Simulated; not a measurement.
# Zr3O2: a trial structure relaxed, part 3 of 3

Aim: relax Zr3O2 from this start, Ga3Ni2 type (P-3m1, No. 164), and see where it ends.

DFT PBE, scalar-relativistic, plane waves, PAW. Earlier steps stand in the parts before.

## (4) Relaxing cell and atoms

Contents of input.yaml:

```yaml
crystal:
  lattice:
    - [4.822064888, 0.0, 0.0]
    - [-2.411032444, 4.1760306917, 0.0]
    - [0.0, 0.0, 4.0953995529]
  atoms:
    - { symbol: Zr, position: [0.0, 0.0, 0.0] }
    - { symbol: Zr, position: [0.3333333333, 0.6666666667, 0.5] }
    - { symbol: Zr, position: [0.6666666667, 0.3333333333, 0.5] }
    - { symbol: O, position: [0.3333333333, 0.6666666667, 0.0] }
    - { symbol: O, position: [0.6666666667, 0.3333333333, 0.0] }
basis:
  ecutwfc: 420
kpoints:
  mp_grid: { grid: [12, 12, 10] }
hamiltonian:
  xc: pbe
scf:
  occupations: { method: gaussian, width: 0.1 }
output:
  forces: true
  stress: true
  eigenvalues: true
relax:
  adjacent_minimum: "off"
  f_tol: 0.01
  max_steps: 80
  cell: { stress_tol: 0.05 }
```

Command:

```bash
> dft run input.yaml --threads 1 --pin off --max-ram 2560MiB --backend cpu --events-out ev --progress --plain --runs-dir out
```

Output:

```text
Warning: RAYON_NUM_THREADS=1 ignored (pool sized by the plan → 1); use --threads N
Engine: dft, aarch64-unknown-linux-gnu
Pseudopotentials: kind: paw
Pseudopotential: Zr, paw, valence charge 12, recommended cutoff 420 eV (normal), Zr.paw
Pseudopotential: O, paw, valence charge 6, recommended cutoff 420 eV (normal), O.paw
Functional definition: PBE
  parameter kappa = 0.804
  parameter beta = 0.06672455060314922
  exchange = pbe_x(kappa = kappa, mu = beta*pi^2/3)
  correlation = pbe_c(beta = beta)
Crystal: 5 atoms, lattice volume = 82.469 Å³
Basis set: ecut = 420 eV, 1609 PW (Γ), exchange–correlation on 72×72×60 points (8 copies of the dense FFT grid, shifted against one another)
Bands: 29, of which v1, the nominal top of the filled ones, is band 24 counted from 1 (23 counted from 0)
Symmetry: 24 space group operations
Space group: P6/mmm (ITA 191), of the structure as read, at distance tolerance 4.4e-5 Å
k-points: 114 of 1440
Non-local potential: Zr, projectors of the file, l = 0: 3, l = 1: 2, l = 2: 2, l = 3: 2
Non-local potential: O, projectors of the file, l = 0: 2, l = 1: 2, l = 2: 1
PAW form: soft (Blöchl's): semilocal exchange-correlation on the pseudo side does not see the compensation charge
PAW one-centre angular grid: Zr, 590 points (default); XC on 64 Gauss nodes
PAW one-centre angular grid: O, 110 points (default); XC on 64 Gauss nodes
Initial density: superposition of atomic densities (neutral atoms: chi_scale 0, normalization atom), corrected by the library's trained network
Initial wavefunctions: pseudopotential atomic-orbital guess
Functional: x = pbe(κ = 0.804, μ = 0.2195149727645171), c = pbe(β = 0.06672455060314922)
SCF iter   1: F=—  HF=-13688.484885 eV  |F-HF|=—  |Δ(HF+E_count)|=         —  Δρ=7.08e-3  dr2=7.40e-2  ethr=1.77e-3  ⟨swp⟩=4.3  Hψ=12517  notcnv=0
preconditioner: auto → Kerker (q_TF=auto, 2.493 Å⁻¹)  [metal: Δε(μ)=0.034 eV  Ē_g=7.518 eV  σ=0.100 eV  W_gap=0.19  n_scr=20 (ndim 8)  ℏωp=20.0 eV  f_vac=0.000  D(μ)=2.74/eV (n_scr^D=20)]
SCF iter   2: F=—  HF=-13688.475644 eV  |F-HF|=—  |Δ(HF+E_count)|=   9.24e-3  Δρ=4.47e-3  dr2=2.80e-2  ethr=1.54e-4  ⟨swp⟩=1.2  Hψ=4256  notcnv=0
SCF iter   3: F=—  HF=-13688.470438 eV  |F-HF|=—  |Δ(HF+E_count)|=   5.21e-3  Δρ=3.01e-3  dr2=1.31e-2  ethr=5.83e-5  ⟨swp⟩=2.0  Hψ=4191  notcnv=0
SCF iter   4: F=—  HF=-13688.467423 eV  |F-HF|=—  |Δ(HF+E_count)|=   3.02e-3  Δρ=7.71e-4  dr2=4.56e-4  ethr=2.72e-5  ⟨swp⟩=2.0  Hψ=4354  notcnv=0
SCF iter   5: F=—  HF=-13688.467391 eV  |F-HF|=—  |Δ(HF+E_count)|=   3.20e-5  Δρ=3.34e-4  dr2=1.58e-4  ethr=9.51e-7  ⟨swp⟩=2.0  Hψ=4541  notcnv=0
SCF iter   6: F=—  HF=-13688.467383 eV  |F-HF|=—  |Δ(HF+E_count)|=   7.29e-6  Δρ=7.73e-5  dr2=3.91e-6  ethr=3.29e-7  ⟨swp⟩=2.0  Hψ=4289  notcnv=0
SCF iter   7: F=—  HF=-13688.467225 eV  |F-HF|=—  |Δ(HF+E_count)|=   1.58e-4  Δρ=2.15e-5  dr2=2.16e-7  ethr=8.14e-9  ⟨swp⟩=2.0  Hψ=5932  notcnv=0  defer=18
SCF iter   8: F=-13688.467225 eV  HF=-13688.467225 eV  |F-HF|=7.35e-10  |Δ(HF+E_count)|=   8.89e-8  Δρ=3.41e-6  dr2=8.20e-9  ethr=2.08e-10  ⟨swp⟩=5.9  Hψ=10894  notcnv=0
SCF 1 converged in 8 iterations: F = -13688.467225 eV  dr2 = 8.20e-9
relax step   1: F+E_penalty+E_count = -13688.46722492 eV  Δ(F+E_penalty+E_count) = +0.000e0 eV  max|allowed force component| = 5.829e-17 eV/Å  Δτ_max = 0.0000 Å  P = -0.261 GPa  Ω = 82.469 Å³  (8 SCF iters, dr2 threshold 1.00e-7 eV, accepted)
Crystal: 5 atoms, lattice volume = 81.370 Å³
Basis set: ecut = 420 eV, 1585 PW (Γ), exchange–correlation on 72×72×60 points (8 copies of the dense FFT grid, shifted against one another)
Initial density: handed on by an earlier stage of this run
Initial wavefunctions: those handed on with the density
iter 1 solved again at ethr=2.40e-5 eV; its pass at ethr=3.10e-3 eV (dr2=1.15e-2 eV) is discarded
SCF iter   1: F=—  HF=-13688.472475 eV  |F-HF|=—  |Δ(HF+E_count)|=         —  Δρ=2.48e-3  dr2=1.15e-2  ethr=2.40e-5  ⟨swp⟩=1.2  Hψ=17617  notcnv=0
preconditioner: auto → Kerker (q_TF=auto, 2.499 Å⁻¹)  [metal: Δε(μ)=0.038 eV  Ē_g=7.483 eV  σ=0.100 eV  W_gap=0.21  n_scr=20 (ndim 8)  ℏωp=20.2 eV  f_vac=0.000  D(μ)=2.70/eV (n_scr^D=20)]
SCF iter   2: F=—  HF=-13688.470686 eV  |F-HF|=—  |Δ(HF+E_count)|=   1.79e-3  Δρ=8.66e-4  dr2=5.94e-4  ethr=2.40e-5  ⟨swp⟩=2.0  Hψ=4379  notcnv=0
SCF iter   3: F=—  HF=-13688.470563 eV  |F-HF|=—  |Δ(HF+E_count)|=   1.24e-4  Δρ=4.21e-4  dr2=2.84e-4  ethr=1.24e-6  ⟨swp⟩=2.1  Hψ=3975  notcnv=0
SCF iter   4: F=—  HF=-13688.470324 eV  |F-HF|=—  |Δ(HF+E_count)|=   2.38e-4  Δρ=2.40e-4  dr2=5.49e-5  ethr=5.92e-7  ⟨swp⟩=2.0  Hψ=4278  notcnv=0
SCF iter   5: F=—  HF=-13688.470311 eV  |F-HF|=—  |Δ(HF+E_count)|=   1.34e-5  Δρ=7.31e-5  dr2=5.53e-6  ethr=1.14e-7  ⟨swp⟩=2.0  Hψ=4547  notcnv=0
SCF iter   6: F=-13688.470311 eV  HF=-13688.470311 eV  |F-HF|=5.96e-8  |Δ(HF+E_count)|=   3.84e-7  Δρ=1.17e-5  dr2=1.58e-7  ethr=1.04e-9  ⟨swp⟩=3.3  Hψ=13452  notcnv=0
SCF 2 converged in 6 iterations: F = -13688.470311 eV  dr2 = 1.58e-7
relax step   2: F+E_penalty+E_count = -13688.47031056 eV  Δ(F+E_penalty+E_count) = -3.086e-3 eV  max|allowed force component| = 1.119e-16 eV/Å  Δτ_max = 0.0000 Å  P = +0.634 GPa  Ω = 81.370 Å³  energy of the carried Pulay correction = +2.068e-3 eV  (6 SCF iters, dr2 threshold 5.00e-7 eV, accepted)
Crystal: 5 atoms, lattice volume = 81.882 Å³
iter 1 solved again at ethr=3.08e-6 eV; its pass at ethr=3.10e-3 eV (dr2=1.48e-3 eV) is discarded
SCF iter   1: F=—  HF=-13688.470571 eV  |F-HF|=—  |Δ(HF+E_count)|=         —  Δρ=8.01e-4  dr2=1.48e-3  ethr=3.08e-6  ⟨swp⟩=2.3  Hψ=16397  notcnv=0
preconditioner: auto → Kerker (q_TF=auto, 2.496 Å⁻¹)  [metal: Δε(μ)=0.017 eV  Ē_g=7.485 eV  σ=0.100 eV  W_gap=0.10  n_scr=20 (ndim 8)  ℏωp=20.1 eV  f_vac=0.000  D(μ)=2.74/eV (n_scr^D=20)]
SCF iter   2: F=—  HF=-13688.470348 eV  |F-HF|=—  |Δ(HF+E_count)|=   2.23e-4  Δρ=3.32e-4  dr2=1.26e-4  ethr=3.08e-6  ⟨swp⟩=2.0  Hψ=4045  notcnv=0
SCF iter   3: F=—  HF=-13688.470164 eV  |F-HF|=—  |Δ(HF+E_count)|=   1.84e-4  Δρ=1.74e-4  dr2=6.25e-5  ethr=2.63e-7  ⟨swp⟩=1.3  Hψ=3384  notcnv=0
SCF iter   4: F=—  HF=-13688.470147 eV  |F-HF|=—  |Δ(HF+E_count)|=   1.79e-5  Δρ=1.30e-4  dr2=1.30e-5  ethr=1.30e-7  ⟨swp⟩=2.0  Hψ=4348  notcnv=0
SCF iter   5: F=—  HF=-13688.470144 eV  |F-HF|=—  |Δ(HF+E_count)|=   2.85e-6  Δρ=3.54e-5  dr2=1.09e-6  ethr=2.70e-8  ⟨swp⟩=2.0  Hψ=4485  notcnv=0
SCF iter   6: F=-13688.470144 eV  HF=-13688.470144 eV  |F-HF|=1.48e-8  |Δ(HF+E_count)|=   4.94e-8  Δρ=6.24e-6  dr2=3.60e-8  ethr=1.04e-9  ⟨swp⟩=4.4  Hψ=10335  notcnv=0
SCF 3 converged in 6 iterations: F = -13688.470144 eV  dr2 = 3.60e-8
relax step   3: F+E_penalty+E_count = -13688.47014361 eV  Δ(F+E_penalty+E_count) = +1.670e-4 eV  max|allowed force component| = 1.619e-16 eV/Å  Δτ_max = 0.0000 Å  P = -0.089 GPa  Ω = 81.882 Å³  energy of the carried Pulay correction = +1.079e-3 eV  (6 SCF iters, dr2 threshold 5.00e-7 eV, accepted)
Crystal: 5 atoms, lattice volume = 81.852 Å³
iter 1 solved again at ethr=4.93e-9 eV; its pass at ethr=3.10e-3 eV (dr2=2.37e-6 eV) is discarded
SCF iter   1: F=—  HF=-13688.470382 eV  |F-HF|=—  |Δ(HF+E_count)|=         —  Δρ=6.22e-5  dr2=2.30e-6  ethr=4.93e-9  ⟨swp⟩=2.1  Hψ=16295  notcnv=0
preconditioner: auto → Kerker (q_TF=auto, 2.496 Å⁻¹)  [metal: Δε(μ)=0.015 eV  Ē_g=7.481 eV  σ=0.100 eV  W_gap=0.08  n_scr=20 (ndim 8)  ℏωp=20.1 eV  f_vac=0.000  D(μ)=2.72/eV (n_scr^D=20)]
SCF iter   2: F=—  HF=-13688.470225 eV  |F-HF|=—  |Δ(HF+E_count)|=   1.57e-4  Δρ=2.95e-5  dr2=8.76e-7  ethr=4.80e-9  ⟨swp⟩=2.0  Hψ=5823  notcnv=0
SCF iter   3: F=—  HF=-13688.470225 eV  |F-HF|=—  |Δ(HF+E_count)|=   1.78e-7  Δρ=1.61e-5  dr2=3.21e-7  ethr=1.82e-9  ⟨swp⟩=1.4  Hψ=3381  notcnv=0
SCF iter   4: F=-13688.470225 eV  HF=-13688.470225 eV  |F-HF|=2.13e-8  |Δ(HF+E_count)|=   1.09e-7  Δρ=5.05e-6  dr2=3.36e-8  ethr=2.69e-10  ⟨swp⟩=4.0  Hψ=10385  notcnv=0
SCF 4 converged in 4 iterations: F = -13688.470225 eV  dr2 = 3.36e-8
relax step   4: F+E_penalty+E_count = -13688.47022487 eV  Δ(F+E_penalty+E_count) = -8.126e-5 eV  max|allowed force component| = 2.249e-16 eV/Å  Δτ_max = 0.0000 Å  P = -0.004 GPa  Ω = 81.852 Å³  energy of the carried Pulay correction = +1.140e-3 eV  (4 SCF iters, dr2 threshold 1.29e-7 eV, accepted)
Initial wavefunctions: pseudopotential atomic-orbital guess (no wavefunctions were taken with the density)
iter 1 solved again at ethr=2.68e-8 eV; its pass at ethr=3.10e-3 eV (dr2=1.29e-5 eV) is discarded
SCF iter   1: F=—  HF=-13688.469310 eV  |F-HF|=—  |Δ(HF+E_count)|=         —  Δρ=4.95e-5  dr2=3.56e-7  ethr=2.68e-8  ⟨swp⟩=3.4  Hψ=22368  notcnv=0
SCF iter   2: F=—  HF=-13688.469154 eV  |F-HF|=—  |Δ(HF+E_count)|=   1.56e-4  Δρ=2.48e-5  dr2=8.93e-8  ethr=7.42e-10  ⟨swp⟩=2.3  Hψ=6008  notcnv=0
SCF iter   3: F=—  HF=-13688.469154 eV  |F-HF|=—  |Δ(HF+E_count)|=   1.48e-7  Δρ=1.07e-5  dr2=1.64e-8  ethr=1.86e-10  ⟨swp⟩=2.0  Hψ=3938  notcnv=0
SCF iter   4: F=—  HF=-13688.469154 eV  |F-HF|=—  |Δ(HF+E_count)|=   3.52e-8  Δρ=1.01e-6  dr2=1.14e-9  ethr=3.41e-11  ⟨swp⟩=2.0  Hψ=4272  notcnv=0
SCF iter   5: F=—  HF=-13688.469154 eV  |F-HF|=—  |Δ(HF+E_count)|=  1.56e-10  Δρ=4.51e-7  dr2=4.58e-10  ethr=2.37e-12  ⟨swp⟩=2.0  Hψ=4146  notcnv=0
SCF iter   6: F=-13688.469154 eV  HF=-13688.469154 eV  |F-HF|=0.00e0  |Δ(HF+E_count)|=  1.16e-10  Δρ=8.77e-8  dr2=1.01e-11  ethr=1.00e-12  ⟨swp⟩=3.0  Hψ=12363  notcnv=0
SCF 5 converged in 6 iterations: F = -13688.469154 eV  dr2 = 1.01e-11
relax step   5: F+E_penalty+E_count = -13688.46915382 eV  Δ(F+E_penalty+E_count) = +1.071e-3 eV  max|allowed force component| = 2.249e-16 eV/Å  Δτ_max = 0.0000 Å  P = -0.027 GPa  Ω = 81.852 Å³  stress off target by 3.09e-2 GPa  SCF on the basis re-selected at this cell (its energy is not comparable with the rows above)  (6 SCF iters)
basis re-selected at this cell: Δ(F+E_penalty+E_count) = +1.071e-3 eV, ΔP = -0.023 GPa vs the last step (what re-selecting the basis moved, of the pressure what is left beyond the Pulay correction that the steps carried, after the strain that the cell walked since its last selection, with what the two solves' SCF thresholds leave and, on support functions, any second-order correction that the steps lacked; it is no measure of the basis error at this ecutwfc). This SCF's stress stands 3.09e-2 GPa from its target on what of the cell is left free (relax.cell.stress_tol is 5.00e-2 GPa) and its largest allowed force component is 2.25e-16 eV/Å (relax.f_tol is 1.00e-2 eV/Å): within both
SCF converged after 6 iterations
Free energy (F): -13688.469154 eV
Harris-Foulkes:  -13688.469154 eV  (|F-HF|=0.00e0)
Internal energy: -13688.455570 eV  (E = F + TS)
E sigma→0 (E₀):  -13688.462362 eV
Entropy (-TS):   -0.013584 eV (-2.717 meV/atom)
Fermi energy:    13.639237 eV
--- Per-component energies (eV) ---
  E_band       = -275.098028
  E_kinetic    = 1351.486303
  E_local      = -2545.444017  (includes V_loc(G=0)·N_el)
  E_nonlocal   = 336.827943
  E_hartree    = 827.988876
  E_xc         = -633.218842
  E_vxc        = -762.122958  (∫ρ·V_xc dr)
  E_paw        = -9177.746414  (= ΣΔE_a)
  E_vpaw       = -311.827957  (= ΣTr[D̂ρ^β])
  E_aug_tail   = 0.004857  (compensation charges beyond the density's cutoff)
  E_ewald      = -3848.354276
  E_smearing   = -0.013584  (= −TS)
  E_closure    = -0.000000  (closes the sum)
  Σ components = -13688.469154   (vs F -13688.469154, Δ=0.00e0)
--- Forces (eV/Å), atoms counted from 1 ---
  atom   1  Zr     0.00000000     0.00000000     0.00000000
  atom   2  Zr     0.00000000    -0.00000000     0.00000000
  atom   3  Zr    -0.00000000     0.00000000    -0.00000000
  atom   4  O      0.00000000     0.00000000    -0.00000000
  atom   5  O      0.00000000    -0.00000000     0.00000000
  max |Σ_I F_I| component: 3.70e-17 eV/Å
--- Stress (GPa, compression-positive) ---
       -0.025007      -0.000000       0.000000
       -0.000000      -0.025007      -0.000000
        0.000000      -0.000000      -0.030865
  P = ⅓ Tr σ = -0.0270 GPa (-0.270 kbar)
--- Band table (eV; the first three rows and the last of 114) ---
  k-point 0: bands = ["-36.3490", "-35.0369", "-34.6825", "-14.4172", "-14.4172", "-14.0946", "-13.5980", "-13.5980", "-13.3161", "-13.0183", "-12.4566", "-12.4566", "-6.0880", "-5.2713", "7.8949", "7.8949", "9.3858", "9.8610", "9.9543", "9.9543", "10.4499", "13.6972", "13.6972", "13.7402", "13.7402", "13.9199", "13.9199", "14.6944", "15.0825"]
  k-point 1: bands = ["-36.3488", "-35.0365", "-34.6821", "-14.4160", "-14.4160", "-14.0966", "-13.5968", "-13.5968", "-13.3640", "-13.0565", "-12.4571", "-12.4571", "-5.9567", "-5.1537", "7.7974", "7.7974", "9.4264", "9.5645", "9.9005", "9.9005", "10.1220", "13.1832", "13.1832", "13.9494", "13.9494", "14.5533", "14.5533", "14.7592", "15.1040"]
  k-point 2: bands = ["-36.3481", "-35.0356", "-34.6809", "-14.4129", "-14.4129", "-14.1010", "-13.5938", "-13.5938", "-13.4853", "-13.1532", "-12.4583", "-12.4583", "-5.6074", "-4.8400", "7.5642", "7.5642", "8.6737", "9.3282", "9.7330", "9.7646", "9.7646", "12.7045", "12.7045", "14.4536", "14.4536", "14.9287", "15.2056", "15.2056", "15.3705"]
  k-point 113: bands = ["-36.3459", "-34.8582", "-34.8582", "-14.4630", "-14.4630", "-14.1787", "-13.6541", "-13.5371", "-13.5371", "-13.0298", "-13.0298", "-12.2824", "-4.2791", "-4.2791", "6.6451", "7.0771", "7.0771", "8.3762", "8.3762", "10.0302", "11.4997", "12.3776", "12.3776", "14.0159", "14.0159", "14.6782", "14.6782", "15.0105", "15.7816"]
--- Relaxed structure (4 steps of the walk, 4 accepted, 1 SCFs on fresh bases) ---
  F+E_penalty+E_count = -13688.46915382 eV   max|allowed force component| = 2.249e-16 eV/Å   (the final SCF, on the basis selected at the relaxed cell)
  cell:  # Å, volume = 81.8516 Å³
    - [4.799497382249139, 1.9913425588717606e-33, -1.511286763429461e-34]
    - [-2.3997486911245693, 4.156486658424667, 5.759927347576493e-34]
    - [-1.2835420673535288e-34, 4.907660845763492e-34, 4.103033034371105]
  atoms:
    - { symbol: Zr, position: [1.5601213260167657e-34, -2.613391477193643e-35, 0.0] }
    - { symbol: Zr, position: [0.3333333333333334, 0.6666666666666669, 0.5] }
    - { symbol: Zr, position: [0.6666666666666665, 0.3333333333333334, 0.5] }
    - { symbol: O, position: [0.3333333333333334, 0.6666666666666669, 0.0] }
    - { symbol: O, position: [0.6666666666666665, 0.3333333333333334, 0.0] }
```

Run time: 67 s. Hardware: 1 thread of Arm Neoverse V2, shared host; peak memory 0.49 GiB.

The steps of the relaxation:

| step | E - E(step 1) (eV/cell) | largest force component (eV/Å) | pressure (GPa) | volume (Å³) |
| --- | --- | --- | --- | --- |
| 1 | 0.0000 | 0.0000 | -0.26 | 82.47 |
| 2 | -0.0031 | 0.0000 | 0.63 | 81.37 |
| 3 | -0.0029 | 0.0000 | -0.09 | 81.88 |
| 4 | -0.0030 | 0.0000 | 0.00 | 81.85 |
| 5 | -0.0019 | 0.0000 | -0.03 | 81.85 |

Step 1 is the start. Step 5 repeats the geometry before it on a plane-wave basis chosen anew for that cell, so its energy need not be comparable with the rows above.

|  | before | after | change |
| --- | --- | --- | --- |
| a (Å) | 4.822 | 4.799 | -0.5 % |
| b (Å) | 4.822 | 4.799 | -0.5 % |
| c (Å) | 4.095 | 4.103 | +0.2 % |
| volume (Å³/atom) | 16.49 | 16.37 | -0.7 % |
| shortest distance (Å) | 2.048 | 2.052 | +0.2 % |
| space group (0.01 Å) | P6/mmm | P6/mmm | same |

The run keeps the 24 symmetry operations of the start, so it could not have lowered the symmetry.

## (5) Results

What follows sums up all 3 parts. Changes of volume or cell count from the first structure of part 1.

Formation energies count from the elements, computed with the same settings in runs not shown here.

```
                          quantity                                                                       value
                              cell  a = 4.799 Å, b = 4.799 Å, c = 4.103 Å, α = 90.00°, β = 90.00°, γ = 120.00°
                       space group                                                            P6/mmm (No. 191)
                            volume                                                               16.37 Å³/atom
                   gap on the mesh                                                                none (metal)
formation energy from the elements                                                              -1.404 eV/atom
```

**Reading.** The structure ended in another space group than at the start: P-3m1 to P6/mmm. With -1.40 eV/atom it lies under the elements, which doesn't yet make it stable against other compounds of them.
